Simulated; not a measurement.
**Al3Hg: a trial structure relaxed**

Aim: relax Al3Hg from this start, ReO3 type (Pm-3m, No. 221), and see where it ends.

Method: DFT PBE, scalar-relativistic, plane waves, PAW.

## 1. The starting structure

The structure is cubic, space group Pm-3m (No. 221). Conventional cell: a = 4.459 Å, b = 4.459 Å, c = 4.459 Å, α = 90.00°, β = 90.00°, γ = 90.00°. Al (site symmetry 4/mmm) is surrounded by 2 Hg at 2.23 Å. Hg (site symmetry m-3m) is surrounded by 6 Al at 2.23 Å.

Coordinates:

```xyz
4
Lattice="4.4588 0.0000 0.0000 0.0000 4.4588 0.0000 0.0000 0.0000 4.4588" Properties=species:S:1:pos:R:3 pbc="T T T"
Al    2.2294    0.0000    0.0000
Al    0.0000    2.2294    0.0000
Al    0.0000    0.0000    2.2294
Hg    0.0000    0.0000    0.0000
```

## 2. A first look at the start

input.yaml

```yaml
crystal:
  lattice:
    - [4.4588199123, 0.0, 0.0]
    - [0.0, 4.4588199123, 0.0]
    - [0.0, 0.0, 4.4588199123]
  atoms:
    - { symbol: Al, position: [0.5, 0.0, 0.0] }
    - { symbol: Al, position: [0.0, 0.5, 0.0] }
    - { symbol: Al, position: [0.0, 0.0, 0.5] }
    - { symbol: Hg, position: [0.0, 0.0, 0.0] }
basis:
  ecutwfc: 420
kpoints:
  mp_grid: { grid: [4, 4, 4] }
hamiltonian:
  xc: pbe
scf:
  occupations: { method: gaussian, width: 0.1 }
  lower_state_search: "off"
output:
  forces: true
  stress: true
  eigenvalues: true
```

Run with:

```console
dft run input.yaml --threads 1 --pin off --max-ram 2560MiB --backend cpu --events-out ev --progress --plain --runs-dir out
```

Standard output, shortened:

```text
Warning: RAYON_NUM_THREADS=1 ignored (pool sized by the plan → 1); use --threads N
[...]
Pseudopotentials: kind: paw
Pseudopotential: Al, paw, valence charge 3, recommended cutoff 420 eV (normal), Al.paw
Pseudopotential: Hg, paw, valence charge 20, recommended cutoff 420 eV (normal), Hg.paw
Functional definition: PBE
[...]
Crystal: 4 atoms, lattice volume = 88.646 Å³
Basis set: ecut = 420 eV, 1743 PW (Γ), exchange–correlation on 60×60×60 points (8 copies of the dense FFT grid, shifted against one another)
Bands: 19, of which v1, the nominal top of the filled ones, is band 15 counted from 1 (14 counted from 0)
Symmetry: 48 space group operations
Space group: Pm-3m (ITA 221), of the structure as read, at distance tolerance 4.5e-5 Å
[...]
Entropy (-TS):   -0.016329 eV (-4.082 meV/atom)
Fermi energy:    8.547222 eV
[...]
--- Forces (eV/Å), atoms counted from 1 ---
  atom   1  Al     0.00000000    -0.00000000    -0.00000000
  atom   2  Al    -0.00000000    -0.00000000    -0.00000000
  atom   3  Al    -0.00000000     0.00000000    -0.00000000
  atom   4  Hg    -0.00000000     0.00000000    -0.00000000
[...]
--- Stress (GPa, compression-positive) ---
       34.184934       0.000000       0.000000
        0.000000      34.184934       0.000000
        0.000000      -0.000000      34.184934
  P = ⅓ Tr σ = 34.1849 GPa (341.849 kbar)
--- Band table (eV; the first three rows and the last of 10) ---
  k-point 0: bands = ["-110.4337", "-58.9015", "-58.9015", "-58.9015", "-3.7051", "-3.7051", "-3.4629", "-2.5721", "-2.5721", "-2.5721", "4.8439", "4.8439", "4.8439", "7.4601", "7.7365", "7.7365", "11.9123", "11.9123", "11.9123"]
[...]
```

Wall time 1.8 s (1 thread of Arm Neoverse V1, shared host); peak memory 0.29 GiB.

From the probe: pressure 34.2 GPa, largest force 0.00 eV/Å, gap on this mesh none (metal). Stress or forces are large, so a loose relaxation on a coarse mesh comes first.

(Continued in part 2 of 3.)
